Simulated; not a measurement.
# Mg3C: a trial structure relaxed, part 2 of 4

Where does Mg3C go from the start given, Ni3Sn (D0_19) type (P6_3/mmc, No. 194)?

DFT PBE, scalar-relativistic, plane waves, PAW. Earlier steps stand in the parts before.

### 3 A loose first relaxation (candidate A)

Changes to input.yaml since step 2:

```diff
@@ -27 +27,6 @@
   eigenvalues: true
+relax:
+  adjacent_minimum: "off"
+  f_tol: 0.04
+  max_steps: 70
+  cell: { stress_tol: 0.4 }
```

Command:

```bash
> dft run input.yaml --threads 1 --pin off --max-ram 2560MiB --backend cpu --events-out ev --progress --plain --runs-dir out
```

The program printed:

```text
Warning: RAYON_NUM_THREADS=1 ignored (pool sized by the plan → 1); use --threads N
Engine: dft, x86_64-unknown-linux-gnu
Pseudopotentials: kind: paw
Pseudopotential: Mg, paw, valence charge 10, recommended cutoff 420 eV (normal), Mg.paw
Pseudopotential: C, paw, valence charge 4, recommended cutoff 420 eV (normal), C.paw
Functional definition: PBE
  parameter kappa = 0.804
  parameter beta = 0.06672455060314922
  exchange = pbe_x(kappa = kappa, mu = beta*pi^2/3)
  correlation = pbe_c(beta = beta)
Crystal: 8 atoms, lattice volume = 128.879 Å³
Basis set: ecut = 420 eV, 2535 PW (Γ), exchange–correlation on 80×80×64 points (8 copies of the dense FFT grid, shifted against one another)
Bands: 42, of which v1, the nominal top of the filled ones, is band 34 counted from 1 (33 counted from 0)
Symmetry: 24 space group operations
Space group: P63/mmc (ITA 194), of the structure as read, at distance tolerance 5.1e-5 Å
k-points: 21 of 144
Non-local potential: Mg, projectors of the file, l = 0: 3, l = 1: 2, l = 2: 1
Non-local potential: C, projectors of the file, l = 0: 2, l = 1: 2, l = 2: 1
PAW form: soft (Blöchl's): semilocal exchange-correlation on the pseudo side does not see the compensation charge
PAW one-centre angular grid: Mg, 110 points (default); XC on 64 Gauss nodes
PAW one-centre angular grid: C, 110 points (default); XC on 64 Gauss nodes
Initial density: superposition of atomic densities (neutral atoms: chi_scale 0, normalization atom), corrected by the library's trained network
Initial wavefunctions: pseudopotential atomic-orbital guess
Functional: x = pbe(κ = 0.804, μ = 0.2195149727645171), c = pbe(β = 0.06672455060314922)
SCF iter   1: F=—  HF=-12037.735730 eV  |F-HF|=—  |Δ(HF+E_count)|=         —  Δρ=2.08e-3  dr2=9.08e-3  ethr=1.77e-3  ⟨swp⟩=7.4  Hψ=3963  notcnv=0  defer=2
preconditioner: auto → Resta (q_TF=auto, 2.453 Å⁻¹)  ε∞=5.7  [insulator: Δε(μ)=0.190 eV  Ē_g=6.765 eV  σ=0.100 eV  W_gap=0.63  n_scr=26 (ndim 8)  ℏωp=14.6 eV  f_vac=0.000  D(μ)=1.73/eV (n_scr^D=8)  ε∞_Penn≈5.7]
SCF iter   2: F=—  HF=-12037.735311 eV  |F-HF|=—  |Δ(HF+E_count)|=   4.19e-4  Δρ=1.29e-3  dr2=3.40e-3  ethr=1.34e-5  ⟨swp⟩=1.4  Hψ=1069  notcnv=0  defer=2
SCF iter   3: F=—  HF=-12037.734789 eV  |F-HF|=—  |Δ(HF+E_count)|=   5.22e-4  Δρ=1.32e-4  dr2=3.22e-5  ethr=5.00e-6  ⟨swp⟩=2.0  Hψ=1002  notcnv=0  defer=2
SCF iter   4: F=—  HF=-12037.734790 eV  |F-HF|=—  |Δ(HF+E_count)|=   1.14e-6  Δρ=3.23e-5  dr2=1.01e-6  ethr=4.74e-8  ⟨swp⟩=3.0  Hψ=1586  notcnv=0  defer=2
iter 5 did not close the SCF: its close was put off for the readings that it lacked (scf_convergence_deferred on its scf_iter line)
SCF iter   5: F=-12037.734791 eV  HF=-12037.734791 eV  |F-HF|=1.01e-8  |Δ(HF+E_count)|=   7.57e-9  Δρ=8.04e-6  dr2=8.51e-8  ethr=1.48e-9  ⟨swp⟩=2.0  Hψ=1512  notcnv=0  defer=2
SCF iter   6: F=-12037.734791 eV  HF=-12037.734791 eV  |F-HF|=6.48e-10  |Δ(HF+E_count)|=   2.21e-8  Δρ=1.68e-6  dr2=4.63e-9  ethr=1.25e-10  ⟨swp⟩=6.6  Hψ=3508  notcnv=0
SCF 1 converged in 6 iterations: F = -12037.734791 eV  dr2 = 4.63e-9
relax step   1: F+E_penalty+E_count = -12037.73479053 eV  Δ(F+E_penalty+E_count) = +0.000e0 eV  max|allowed force component| = 9.000e-1 eV/Å  Δτ_max = 0.0000 Å  P = -1.625 GPa  Ω = 128.879 Å³  (6 SCF iters, dr2 threshold 1.00e-7 eV, accepted)
Crystal: 8 atoms, lattice volume = 122.710 Å³
Basis set: ecut = 420 eV, 2379 PW (Γ), exchange–correlation on 80×80×64 points (8 copies of the dense FFT grid, shifted against one another)
Initial density: handed on by an earlier stage of this run
Initial wavefunctions: those handed on with the density
iter 1 solved again at ethr=3.96e-4 eV; its pass at ethr=3.10e-3 eV (dr2=2.70e-1 eV) is discarded
SCF iter   1: F=—  HF=-12037.779112 eV  |F-HF|=—  |Δ(HF+E_count)|=         —  Δρ=8.70e-3  dr2=2.67e-1  ethr=3.96e-4  ⟨swp⟩=1.0  Hψ=4592  notcnv=0
preconditioner: auto → Kerker (q_TF=auto, 2.473 Å⁻¹)  [metal: Δε(μ)=0.099 eV  Ē_g=7.055 eV  σ=0.100 eV  W_gap=0.49  n_scr=26 (ndim 8)  ℏωp=15.0 eV  f_vac=0.000  D(μ)=3.06/eV (n_scr^D=20)]
SCF iter   2: F=—  HF=-12037.731499 eV  |F-HF|=—  |Δ(HF+E_count)|=   4.76e-2  Δρ=4.55e-3  dr2=8.30e-2  ethr=3.93e-4  ⟨swp⟩=2.0  Hψ=1017  notcnv=0
SCF iter   3: F=—  HF=-12037.711014 eV  |F-HF|=—  |Δ(HF+E_count)|=   2.05e-2  Δρ=1.40e-3  dr2=8.92e-3  ethr=1.22e-4  ⟨swp⟩=2.0  Hψ=1033  notcnv=0
SCF iter   4: F=—  HF=-12037.708898 eV  |F-HF|=—  |Δ(HF+E_count)|=   2.12e-3  Δρ=3.83e-4  dr2=4.51e-4  ethr=1.31e-5  ⟨swp⟩=2.0  Hψ=1014  notcnv=0  defer=1
SCF iter   5: F=—  HF=-12037.708676 eV  |F-HF|=—  |Δ(HF+E_count)|=   2.22e-4  Δρ=1.22e-4  dr2=2.33e-5  ethr=6.63e-7  ⟨swp⟩=2.0  Hψ=1110  notcnv=0  defer=1
SCF iter   6: F=—  HF=-12037.708672 eV  |F-HF|=—  |Δ(HF+E_count)|=   3.49e-6  Δρ=3.62e-5  dr2=1.48e-6  ethr=3.43e-8  ⟨swp⟩=2.1  Hψ=1456  notcnv=0  defer=1
SCF iter   7: F=-12037.708672 eV  HF=-12037.708672 eV  |F-HF|=8.51e-8  |Δ(HF+E_count)|=   7.41e-7  Δρ=1.03e-5  dr2=1.88e-7  ethr=1.18e-9  ⟨swp⟩=6.6  Hψ=3332  notcnv=0
SCF 2 converged in 7 iterations: F = -12037.708672 eV  dr2 = 1.88e-7
relax step   2: F+E_penalty+E_count = -12037.70867153 eV  Δ(F+E_penalty+E_count) = +2.612e-2 eV  max|allowed force component| = 1.196e0 eV/Å  Δτ_max = 0.1326 Å  P = +1.396 GPa  Ω = 122.710 Å³  energy of the carried Pulay correction = +2.809e-3 eV  (7 SCF iters, dr2 threshold 8.00e-7 eV, rejected (line search))
Crystal: 8 atoms, lattice volume = 126.459 Å³
Basis set: ecut = 420 eV, 2487 PW (Γ), exchange–correlation on 80×80×64 points (8 copies of the dense FFT grid, shifted against one another)
iter 1 solved again at ethr=1.35e-4 eV; its pass at ethr=3.10e-3 eV (dr2=9.18e-2 eV) is discarded
SCF iter   1: F=—  HF=-12037.969507 eV  |F-HF|=—  |Δ(HF+E_count)|=         —  Δρ=5.25e-3  dr2=9.27e-2  ethr=1.35e-4  ⟨swp⟩=1.0  Hψ=4123  notcnv=0
preconditioner: auto → Kerker (q_TF=auto, 2.460 Å⁻¹)  [metal: Δε(μ)=0.013 eV  Ē_g=6.846 eV  σ=0.100 eV  W_gap=0.07  n_scr=26 (ndim 8)  ℏωp=14.8 eV  f_vac=0.000  D(μ)=1.57/eV (n_scr^D=8)]
SCF iter   2: F=—  HF=-12037.953733 eV  |F-HF|=—  |Δ(HF+E_count)|=   1.58e-2  Δρ=2.67e-3  dr2=2.76e-2  ethr=1.35e-4  ⟨swp⟩=1.9  Hψ=924  notcnv=0
SCF iter   3: F=—  HF=-12037.946848 eV  |F-HF|=—  |Δ(HF+E_count)|=   6.88e-3  Δρ=8.89e-4  dr2=4.26e-3  ethr=4.06e-5  ⟨swp⟩=1.9  Hψ=949  notcnv=0
SCF iter   4: F=—  HF=-12037.945738 eV  |F-HF|=—  |Δ(HF+E_count)|=   1.11e-3  Δρ=2.30e-4  dr2=1.43e-4  ethr=6.26e-6  ⟨swp⟩=2.0  Hψ=1023  notcnv=0
SCF iter   5: F=—  HF=-12037.945689 eV  |F-HF|=—  |Δ(HF+E_count)|=   4.94e-5  Δρ=6.32e-5  dr2=5.90e-6  ethr=2.10e-7  ⟨swp⟩=2.0  Hψ=1064  notcnv=0
SCF iter   6: F=—  HF=-12037.945627 eV  |F-HF|=—  |Δ(HF+E_count)|=   6.21e-5  Δρ=2.16e-5  dr2=6.30e-7  ethr=8.68e-9  ⟨swp⟩=2.0  Hψ=1461  notcnv=0
SCF iter   7: F=—  HF=-12037.945627 eV  |F-HF|=—  |Δ(HF+E_count)|=   2.50e-7  Δρ=5.17e-6  dr2=4.44e-8  ethr=9.27e-10  ⟨swp⟩=2.0  Hψ=1468  notcnv=0
SCF iter   8: F=-12037.945627 eV  HF=-12037.945627 eV  |F-HF|=4.22e-10  |Δ(HF+E_count)|=   1.35e-9  Δρ=1.06e-6  dr2=1.57e-9  ethr=7.53e-12  ⟨swp⟩=6.5  Hψ=3669  notcnv=0
SCF 3 converged in 8 iterations: F = -12037.945627 eV  dr2 = 1.57e-9
relax step   3: F+E_penalty+E_count = -12037.94562653 eV  Δ(F+E_penalty+E_count) = -2.108e-1 eV  max|allowed force component| = 2.341e-1 eV/Å  Δτ_max = 0.0533 Å  P = -0.923 GPa  Ω = 126.459 Å³  energy of the carried Pulay correction = +1.086e-3 eV  (8 SCF iters, accepted)
[... from here on, the SCF cycles and remarks between the steps are left out ...]
relax step   4: F+E_penalty+E_count = -12037.99722689 eV  Δ(F+E_penalty+E_count) = -5.160e-2 eV  max|allowed force component| = 5.799e-2 eV/Å  Δτ_max = 0.0293 Å  P = +0.130 GPa  Ω = 124.218 Å³  energy of the carried Pulay correction = +2.110e-3 eV  (5 SCF iters, dr2 threshold 8.00e-7 eV, accepted)
relax step   5: F+E_penalty+E_count = -12038.02045299 eV  Δ(F+E_penalty+E_count) = -2.323e-2 eV  max|allowed force component| = 4.430e-2 eV/Å  Δτ_max = 0.0125 Å  P = +0.294 GPa  Ω = 124.286 Å³  energy of the carried Pulay correction = +2.078e-3 eV  (6 SCF iters, dr2 threshold 8.00e-7 eV, accepted)
relax step   6: F+E_penalty+E_count = -12038.04005752 eV  Δ(F+E_penalty+E_count) = -1.960e-2 eV  max|allowed force component| = 9.990e-3 eV/Å  Δτ_max = 0.0155 Å  P = +0.081 GPa  Ω = 125.492 Å³  energy of the carried Pulay correction = +1.525e-3 eV  (5 SCF iters, dr2 threshold 8.00e-7 eV, accepted)
relax step   7: F+E_penalty+E_count = -12038.09490238 eV  Δ(F+E_penalty+E_count) = -5.484e-2 eV  max|allowed force component| = 5.321e-2 eV/Å  Δτ_max = 0.0200 Å  P = +0.307 GPa  Ω = 125.989 Å³  energy of the carried Pulay correction = +1.299e-3 eV  (6 SCF iters, dr2 threshold 8.00e-7 eV, accepted)
relax step   8: F+E_penalty+E_count = -12038.34109273 eV  Δ(F+E_penalty+E_count) = -2.462e-1 eV  max|allowed force component| = 4.783e-1 eV/Å  Δτ_max = 0.0336 Å  P = +1.209 GPa  Ω = 126.038 Å³  energy of the carried Pulay correction = +1.276e-3 eV  (6 SCF iters, dr2 threshold 8.00e-7 eV, accepted)
relax step   9: F+E_penalty+E_count = -12038.82288288 eV  Δ(F+E_penalty+E_count) = -4.818e-1 eV  max|allowed force component| = 5.746e-1 eV/Å  Δτ_max = 0.0530 Å  P = +2.564 GPa  Ω = 125.811 Å³  energy of the carried Pulay correction = +1.380e-3 eV  (7 SCF iters, dr2 threshold 8.00e-7 eV, accepted)
relax step  10: F+E_penalty+E_count = -12039.30767028 eV  Δ(F+E_penalty+E_count) = -4.848e-1 eV  max|allowed force component| = 3.517e-1 eV/Å  Δτ_max = 0.0639 Å  P = +4.608 GPa  Ω = 126.696 Å³  energy of the carried Pulay correction = +9.783e-4 eV  (7 SCF iters, dr2 threshold 8.00e-7 eV, accepted)
relax step  11: F+E_penalty+E_count = -12039.58859847 eV  Δ(F+E_penalty+E_count) = -2.809e-1 eV  max|allowed force component| = 6.863e-2 eV/Å  Δτ_max = 0.0587 Å  P = +0.414 GPa  Ω = 138.127 Å³  energy of the carried Pulay correction = -3.969e-3 eV  (7 SCF iters, dr2 threshold 8.00e-7 eV, accepted)
relax step  12: F+E_penalty+E_count = -12039.63125091 eV  Δ(F+E_penalty+E_count) = -4.265e-2 eV  max|allowed force component| = 9.205e-2 eV/Å  Δτ_max = 0.0138 Å  P = -0.485 GPa  Ω = 141.686 Å³  energy of the carried Pulay correction = -5.424e-3 eV  (6 SCF iters, dr2 threshold 8.00e-7 eV, accepted)
relax step  13: F+E_penalty+E_count = -12039.63439562 eV  Δ(F+E_penalty+E_count) = -3.145e-3 eV  max|allowed force component| = 1.387e-3 eV/Å  Δτ_max = 0.0034 Å  P = +0.010 GPa  Ω = 140.852 Å³  energy of the carried Pulay correction = -5.086e-3 eV  (5 SCF iters, dr2 threshold 8.00e-7 eV, accepted)
relax step  14: F+E_penalty+E_count = -12039.84170760 eV  Δ(F+E_penalty+E_count) = -2.073e-1 eV  max|allowed force component| = 1.066e-2 eV/Å  Δτ_max = 0.0000 Å  P = +1.526 GPa  Ω = 140.852 Å³  stress off target by 2.24e0 GPa  SCF on the basis re-selected at this cell (its energy is not comparable with the rows above)  (7 SCF iters)
relax step  15: F+E_penalty+E_count = -12039.90026134 eV  Δ(F+E_penalty+E_count) = -5.855e-2 eV  max|allowed force component| = 1.794e-2 eV/Å  Δτ_max = 0.0211 Å  P = +0.575 GPa  Ω = 146.087 Å³  energy of the carried Pulay correction = -2.614e-3 eV  (6 SCF iters, dr2 threshold 8.00e-7 eV, accepted)
relax step  16: F+E_penalty+E_count = -12039.91751552 eV  Δ(F+E_penalty+E_count) = -1.725e-2 eV  max|allowed force component| = 5.442e-2 eV/Å  Δτ_max = 0.0133 Å  P = +0.035 GPa  Ω = 149.726 Å³  energy of the carried Pulay correction = -4.844e-3 eV  (6 SCF iters, dr2 threshold 8.00e-7 eV, accepted)
relax step  17: F+E_penalty+E_count = -12039.93500928 eV  Δ(F+E_penalty+E_count) = -1.749e-2 eV  max|allowed force component| = 1.017e-1 eV/Å  Δτ_max = 0.0111 Å  P = -0.160 GPa  Ω = 152.805 Å³  energy of the carried Pulay correction = -6.960e-3 eV  (6 SCF iters, dr2 threshold 8.00e-7 eV, accepted)
relax step  18: F+E_penalty+E_count = -12040.08550618 eV  Δ(F+E_penalty+E_count) = -1.505e-1 eV  max|allowed force component| = 3.212e-1 eV/Å  Δτ_max = 0.0105 Å  P = -0.128 GPa  Ω = 157.003 Å³  energy of the carried Pulay correction = -1.013e-2 eV  (10 SCF iters, dr2 threshold 8.00e-7 eV, accepted)
relax step  19: F+E_penalty+E_count = -12040.16117947 eV  Δ(F+E_penalty+E_count) = -7.567e-2 eV  max|allowed force component| = 3.425e-1 eV/Å  Δτ_max = 0.0086 Å  P = +0.972 GPa  Ω = 156.885 Å³  energy of the carried Pulay correction = -9.430e-3 eV  (5 SCF iters, dr2 threshold 8.00e-7 eV, accepted)
relax step  20: F+E_penalty+E_count = -12040.23689055 eV  Δ(F+E_penalty+E_count) = -7.571e-2 eV  max|allowed force component| = 5.885e-2 eV/Å  Δτ_max = 0.0203 Å  P = -0.448 GPa  Ω = 161.337 Å³  energy of the carried Pulay correction = -1.412e-2 eV  (5 SCF iters, dr2 threshold 8.00e-7 eV, accepted)
relax step  21: F+E_penalty+E_count = -12040.24806126 eV  Δ(F+E_penalty+E_count) = -1.117e-2 eV  max|allowed force component| = 7.932e-3 eV/Å  Δτ_max = 0.0037 Å  P = -0.105 GPa  Ω = 161.459 Å³  energy of the carried Pulay correction = -1.415e-2 eV  (5 SCF iters, dr2 threshold 8.00e-7 eV, accepted)
relax step  22: F+E_penalty+E_count = -12040.30669447 eV  Δ(F+E_penalty+E_count) = -5.863e-2 eV  max|allowed force component| = 4.954e-3 eV/Å  Δτ_max = 0.0000 Å  P = +0.205 GPa  Ω = 161.459 Å³  stress off target by 4.39e-1 GPa  SCF on the basis re-selected at this cell (its energy is not comparable with the rows above)  (5 SCF iters)
relax step  23: F+E_penalty+E_count = -12040.30952034 eV  Δ(F+E_penalty+E_count) = -2.826e-3 eV  max|allowed force component| = 1.599e-3 eV/Å  Δτ_max = 0.0096 Å  P = -0.034 GPa  Ω = 164.130 Å³  energy of the carried Pulay correction = -1.140e-3 eV  (4 SCF iters, dr2 threshold 4.81e-7 eV, accepted)
iter 1 solved again at ethr=2.13e-8 eV; its pass at ethr=3.10e-3 eV (dr2=1.45e-5 eV) is discarded
SCF iter   1: F=—  HF=-12040.310520 eV  |F-HF|=—  |Δ(HF+E_count)|=         —  Δρ=6.03e-5  dr2=1.04e-6  ethr=2.13e-8  ⟨swp⟩=4.0  Hψ=6216  notcnv=0
preconditioner: auto → LDOS  [metal: Δε(μ)=0.087 eV  Ē_g=6.496 eV  σ=0.100 eV  W_gap=0.46  n_scr=32 (ndim 8)  ℏωp=13.0 eV  f_vac=0.037  D(μ)=2.67/eV (n_scr^D=12)  β→1.0]
SCF iter   2: F=—  HF=-12040.310744 eV  |F-HF|=—  |Δ(HF+E_count)|=   2.25e-4  Δρ=8.32e-6  dr2=1.42e-7  ethr=1.53e-9  ⟨swp⟩=2.9  Hψ=1509  notcnv=0
SCF iter   3: F=-12040.310744 eV  HF=-12040.310744 eV  |F-HF|=1.23e-8  |Δ(HF+E_count)|=   2.79e-8  Δρ=1.34e-6  dr2=1.23e-9  ethr=7.53e-12  ⟨swp⟩=5.2  Hψ=3606  notcnv=0
SCF 24 converged in 3 iterations: F = -12040.310744 eV  dr2 = 1.23e-9
relax step  24: F+E_penalty+E_count = -12040.31074438 eV  Δ(F+E_penalty+E_count) = -1.224e-3 eV  max|allowed force component| = 1.645e-3 eV/Å  Δτ_max = 0.0000 Å  P = -0.032 GPa  Ω = 164.130 Å³  stress off target by 7.76e-2 GPa  SCF on the basis re-selected at this cell (its energy is not comparable with the rows above)  (3 SCF iters)
basis re-selected at this cell: Δ(F+E_penalty+E_count) = -1.224e-3 eV, ΔP = +0.002 GPa vs the last step (what re-selecting the basis moved, of the pressure what is left beyond the Pulay correction that the steps carried, after the strain that the cell walked since its last selection, with what the two solves' SCF thresholds leave and, on support functions, any second-order correction that the steps lacked; it is no measure of the basis error at this ecutwfc). This SCF's stress stands 7.76e-2 GPa from its target on what of the cell is left free (relax.cell.stress_tol is 4.00e-1 GPa) and its largest allowed force component is 1.65e-3 eV/Å (relax.f_tol is 4.00e-2 eV/Å): within both
SCF converged after 3 iterations
Free energy (F): -12040.310744 eV
Harris-Foulkes:  -12040.310744 eV  (|F-HF|=1.23e-8)
Internal energy: -12040.297417 eV  (E = F + TS)
E sigma→0 (E₀):  -12040.304081 eV
Entropy (-TS):   -0.013328 eV (-1.666 meV/atom)
Fermi energy:    5.038067 eV
--- Per-component energies (eV) ---
  E_band       = -2176.462702
  E_kinetic    = 619.636424
  E_local      = -11025.481180  (includes V_loc(G=0)·N_el)
  E_nonlocal   = 627.425429
  E_hartree    = 4058.224461
  E_xc         = -265.840843
  E_vxc        = -338.004689  (∫ρ·V_xc dr)
  E_paw        = -1949.774229  (= ΣΔE_a)
  E_vpaw       = -176.487407  (= ΣTr[D̂ρ^β])
  E_aug_tail   = 0.000004  (compensation charges beyond the density's cutoff)
  E_ewald      = -4104.487482
  E_smearing   = -0.013328  (= −TS)
  E_closure    = -0.000000  (closes the sum)
  Σ components = -12040.310744   (vs F -12040.310744, Δ=0.00e0)
--- Forces (eV/Å), atoms counted from 1 ---
  atom   1  Mg     0.00000000     0.00164523     0.00000000
  atom   2  Mg    -0.00142481     0.00082261    -0.00000000
  atom   3  Mg    -0.00142481    -0.00082261     0.00000000
  atom   4  Mg    -0.00000000    -0.00164523    -0.00000000
  atom   5  Mg     0.00142481    -0.00082261     0.00000000
  atom   6  Mg     0.00142481     0.00082261    -0.00000000
  atom   7  C     -0.00000000    -0.00000000     0.00000000
  atom   8  C      0.00000000     0.00000000    -0.00000000
  max |Σ_I F_I| component: 5.42e-18 eV/Å
--- Stress (GPa, compression-positive) ---
       -0.077574      -0.000000       0.000000
        0.000000      -0.077574      -0.000000
        0.000000      -0.000000       0.058580
  P = ⅓ Tr σ = -0.0322 GPa (-0.322 kbar)
--- Band table (eV; the first three rows and the last of 21) ---
  k-point 0: bands = ["-70.6939", "-70.6926", "-70.6912", "-70.6912", "-70.6906", "-70.6906", "-37.5081", "-37.5081", "-37.5013", "-37.5013", "-37.5013", "-37.4871", "-37.4346", "-37.4285", "-37.4054", "-37.4053", "-37.4053", "-37.4032", "-37.4032", "-37.4022", "-37.4014", "-37.4014", "-37.3999", "-37.3999", "-5.9347", "-5.6304", "0.4245", "0.4245", "0.9945", "0.9945", "1.1098", "4.0746", "4.0746", "5.9696", "6.0180", "6.2391", "6.2391", "6.2969", "7.0017", "8.0400", "8.0400", "8.6115"]
  k-point 1: bands = ["-70.6921", "-70.6912", "-70.6895", "-70.6895", "-70.6891", "-70.6891", "-37.5050", "-37.5050", "-37.5002", "-37.5002", "-37.4973", "-37.4873", "-37.4311", "-37.4297", "-37.4247", "-37.4239", "-37.4226", "-37.4226", "-37.4215", "-37.4215", "-37.4028", "-37.4028", "-37.4012", "-37.4012", "-5.1887", "-4.9349", "1.3177", "1.3177", "1.8947", "1.8947", "1.9545", "2.9528", "3.2419", "4.7669", "4.7669", "6.6822", "6.6822", "7.4079", "7.9890", "8.8654", "8.8654", "9.1038"]
  k-point 2: bands = ["-70.6900", "-70.6900", "-70.6877", "-70.6877", "-70.6877", "-70.6877", "-37.5006", "-37.5006", "-37.5006", "-37.5006", "-37.4904", "-37.4904", "-37.4482", "-37.4482", "-37.4432", "-37.4432", "-37.4432", "-37.4432", "-37.4258", "-37.4258", "-37.3999", "-37.3999", "-37.3999", "-37.3999", "-3.9270", "-3.9270", "0.4457", "0.4457", "3.0660", "3.0660", "3.0660", "3.0660", "5.1991", "5.1991", "6.3475", "6.3475", "6.3475", "6.3475", "7.8168", "7.8168", "7.8168", "7.8168"]
  k-point 20: bands = ["-70.6900", "-70.6900", "-70.6877", "-70.6877", "-70.6877", "-70.6877", "-37.5006", "-37.5006", "-37.5003", "-37.5003", "-37.4907", "-37.4907", "-37.4477", "-37.4477", "-37.4436", "-37.4436", "-37.4432", "-37.4432", "-37.4259", "-37.4259", "-37.3999", "-37.3999", "-37.3998", "-37.3998", "-3.9245", "-3.9245", "0.4333", "0.4333", "2.9289", "2.9289", "3.0868", "3.0868", "5.5660", "5.5660", "5.9512", "5.9512", "7.1937", "7.1937", "7.8152", "7.8152", "8.1058", "8.1058"]
--- Relaxed structure (21 steps of the walk, 20 accepted, 3 SCFs on fresh bases) ---
  F+E_penalty+E_count = -12040.31074438 eV   max|allowed force component| = 1.645e-3 eV/Å   (the final SCF, on the basis selected at the relaxed cell)
  cell:  # Å, volume = 164.1302 Å³
    - [8.035860374587205, -4.0681693653629826e-11, -5.3291282924751956e-18]
    - [-4.01793018725837, 6.959259225677595, 2.6645641462142074e-18]
    - [-4.277447698199784e-18, -2.4023969085319344e-32, 2.934898213489598]
  atoms:
    - { symbol: Mg, position: [0.7886588796420217, 0.5773177592840436, 0.25000000000000006] }
    - { symbol: Mg, position: [0.2113411203579785, 0.7886588796420219, 0.7500000000000001] }
    - { symbol: Mg, position: [0.42268224071595684, 0.21134112035797842, 0.25000000000000006] }
    - { symbol: Mg, position: [0.21134112035797836, 0.4226822407159568, 0.7500000000000001] }
    - { symbol: Mg, position: [0.7886588796420213, 0.21134112035797853, 0.25000000000000006] }
    - { symbol: Mg, position: [0.5773177592840433, 0.788658879642022, 0.7500000000000001] }
    - { symbol: C, position: [0.33333333333333326, 0.6666666666666669, 0.25000000000000006] }
    - { symbol: C, position: [0.6666666666666667, 0.33333333333333337, 0.7500000000000001] }
```

Run time: 4 min. Hardware: 1 thread of Intel Xeon Platinum 8259CL at 2.50GHz (Skylake/Cascade Lake), shared host; peak memory 0.49 GiB.

Relaxation path:

```csv
step,energy from step 1 (eV/cell),largest force component (eV/Å),pressure (GPa),volume (Å³)
1,0.0000,0.9000,-1.62,128.88
2,0.0261,1.1958,1.40,122.71
3,-0.2108,0.2341,-0.92,126.46
4,-0.2624,0.0580,0.13,124.22
5,-0.2857,0.0443,0.29,124.29
6,-0.3053,0.0100,0.08,125.49
7,-0.3601,0.0532,0.31,125.99
8,-0.6063,0.4783,1.21,126.04
9,-1.0881,0.5746,2.56,125.81
10,-1.5729,0.3517,4.61,126.70
11,-1.8538,0.0686,0.41,138.13
12,-1.8965,0.0921,-0.49,141.69
13,-1.8996,0.0014,0.01,140.85
14,-2.1069,0.0107,1.53,140.85
15,-2.1655,0.0179,0.57,146.09
16,-2.1827,0.0544,0.03,149.73
17,-2.2002,0.1017,-0.16,152.80
18,-2.3507,0.3212,-0.13,157.00
19,-2.4264,0.3425,0.97,156.89
20,-2.5021,0.0589,-0.45,161.34
21,-2.5133,0.0079,-0.11,161.46
22,-2.5719,0.0050,0.21,161.46
23,-2.5747,0.0016,-0.03,164.13
24,-2.5760,0.0016,-0.03,164.13
```

Step 1 is the start. Steps 14, 22, 24 each repeat the geometry before them on a plane-wave basis chosen anew, so the energy can jump there without any move. Step 2 was tried and not accepted.

|  | before | after | change |
| --- | --- | --- | --- |
| a (Å) | 5.702 | 8.036 | +40.9 % |
| b (Å) | 5.702 | 8.036 | +40.9 % |
| c (Å) | 4.577 | 2.935 | -35.9 % |
| volume (Å³/atom) | 16.11 | 20.52 | +27.4 % |
| shortest distance (Å) | 2.817 | 2.244 | -20.3 % |
| space group (0.01 Å) | P6_3/mmc | P6_3/mmc | same |

The run keeps the 24 symmetry operations of the start, so it could not have lowered the symmetry.

(Continued in part 3 of 4.)
